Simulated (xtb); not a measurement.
# GeHBr2Cl (SMILES [Cl][GeH]([Br])[Br]): GFN2-xTB

Wanted: a geometry optimisation of GeHBr2Cl. 

Program for the calculation: xtb 6.7.1.

6 further runs of the same task are left out: 6 set aside as unsound or not needed.

## Step 1: The system as given

GeHBr2Cl has 5 atoms, charge 0, and is taken as a singlet. SMILES: `[Cl][GeH]([Br])[Br]`. Geometry: a GFN2-xTB relaxation, a rough one for these elements and not checked as a minimum. The run starts from this shape.

Bond lengths: Cl1–Ge2 2.106 Å, Ge2–Br3 2.299 Å, Ge2–Br4 2.299 Å, Ge2–H5 1.527 Å. Angles: Cl1–Ge2–Br3 110.1°, Cl1–Ge2–Br4 110.1°, Br3–Ge2–Br4 109.0°, Cl1–Ge2–H5 112.8°, Br3–Ge2–H5 107.3°, Br4–Ge2–H5 107.3°.

## Step 2: A structure relaxation at GFN2-xTB

struc.xyz

```xyz
5

Cl    -1.00720    -0.17845     1.86255
Ge     0.01499     0.14068     0.04903
Br     1.85520    -1.23210    -0.07294
Br    -1.37102    -0.30719    -1.73003
H      0.50804     1.57707    -0.10861
```

Started as:

```console
$ xtb struc.xyz --gfn 2 -o vtight > xtb.out 2> xtb.err
```

The program printed:

```text
* xtb version 6.7.1
[...]
          :  # basis functions                  41          :
[...]
          :  # electrons                        26          :
[...]
          :  Hamiltonian                  GFN2-xTB          :
[...]
          :  net charge                          0          :
          :  unpaired electrons                  0          :
[...]
   *** convergence criteria satisfied after 16 iterations ***
[...]
   *** GEOMETRY OPTIMIZATION CONVERGED AFTER 7 ITERATIONS ***
[...]
   *** convergence criteria satisfied after 3 iterations ***
[...]
         ::                     SUMMARY                     ::
         :::::::::::::::::::::::::::::::::::::::::::::::::::::
         :: total energy             -15.305957655664 Eh    ::
         :: gradient norm              0.000004767085 Eh/a0 ::
         :: HOMO-LUMO gap              4.973168095559 eV    ::
         ::.................................................::
         :: SCC energy               -15.321145355372 Eh    ::
         :: -> isotropic ES           -0.004933729610 Eh    ::
         :: -> anisotropic ES         -0.000674247876 Eh    ::
         :: -> anisotropic XC         -0.020848280749 Eh    ::
         :: -> dispersion             -0.005365022977 Eh    ::
         :: repulsion energy           0.015187699708 Eh    ::
         :: add. restraining           0.000000000000 Eh    ::
         :: total charge              -0.000000000000 e     ::
         :::::::::::::::::::::::::::::::::::::::::::::::::::::
[...]
        13        2.0000           -0.4496064             -12.2344 (HOMO)
        14                         -0.2668459              -7.2612 (LUMO)
[...]
     #   Z          covCN         q      C6AA      α(0)
     1  17 Cl       0.821    -0.119   102.764    15.508
     2  32 Ge       3.429     0.316   170.388    23.697
     3  35 Br       0.849    -0.110   187.852    22.098
     4  35 Br       0.849    -0.110   187.851    22.098
     5   1 H        0.931     0.023     2.680     2.560
[...]
     #   Z sym  total        # sym  WBO       # sym  WBO       # sym  WBO
 ---------------------------------------------------------------------------
     1  17 Cl   1.398 --     2 Ge   1.162
     2  32 Ge   4.067 --     1 Cl   1.162     4 Br   1.089     3 Br   1.089
                             5 H    0.727
     3  35 Br   1.337 --     2 Ge   1.089
     4  35 Br   1.337 --     2 Ge   1.089
     5   1 H    0.999 --     2 Ge   0.727
 ---------------------------------------------------------------------------
[...]
molecular dipole:
                 x           y           z       tot (Debye)
 q only:        0.157       0.515      -0.018
   full:       -0.305       1.322       1.332       4.833
molecular quadrupole (traceless):
[...]
          | TOTAL ENERGY              -15.305957655664 Eh   |
          | GRADIENT NORM               0.000004767085 Eh/α |
          | HOMO-LUMO GAP               4.973168095559 eV   |
           -------------------------------------------------
[...]
```

Standard error:

```text
normal termination of xtb
```

It also wrote xtbopt.xyz:

```text
5
 energy: -15.305957655664 gnorm: 0.000004767085 xtb: 6.7.1
Cl          -1.00736311009336       -0.17858156136221        1.86209591173896
Ge           0.01532882373006        0.14117887656759        0.04897534567945
Br           1.85540282044436       -1.23269178524627       -0.07292213323781
Br          -1.37134996655302       -0.30753950199059       -1.72979061381966
H            0.50799143247196        1.57764397203148       -0.10835851036094
```

It took 0.16 s on 1 thread of Intel Xeon at 2.70GHz, shared host.

The path in brief:

```csv
step,energy from the first frame kept (eV)
0,0.0000
1,0.0000
2,0.0000
3,0.0000
4,0.0000
5,0.0000
6,0.0000
```

After the run. Bond lengths: Cl1–Ge2 2.106 Å, Ge2–Br3 2.300 Å, Ge2–Br4 2.300 Å, Ge2–H5 1.527 Å. Angles: Cl1–Ge2–Br3 110.1°, Cl1–Ge2–Br4 110.1°, Br3–Ge2–Br4 109.0°, Cl1–Ge2–H5 112.8°, Br3–Ge2–H5 107.4°, Br4–Ge2–H5 107.4°.

## Step 3: What came out

Level: GFN2-xTB.

| quantity | value |
| --- | --- |
| total energy at the end | -15.30596 Eh |
| dipole moment | 4.83 D |
| HOMO energy | -12.23 eV |
| LUMO energy | -7.26 eV |
| HOMO–LUMO gap | 4.97 eV |
| dispersion energy | -14.09 kJ/mol |
| mean polarisability (D4 model) | 86.0 bohr³ |

In words: At the final geometry: Bond lengths: Cl1–Ge2 2.106 Å, Ge2–Br3 2.300 Å, Ge2–Br4 2.300 Å, Ge2–H5 1.527 Å. Angles: Cl1–Ge2–Br3 110.1°, Cl1–Ge2–Br4 110.1°, Br3–Ge2–Br4 109.0°, Cl1–Ge2–H5 112.8°, Br3–Ge2–H5 107.4°, Br4–Ge2–H5 107.4°. The optimisation took 7 steps and changed the energy by -0.000 eV. Mulliken charges run from -0.12 on Cl1 to +0.32 on Ge2.
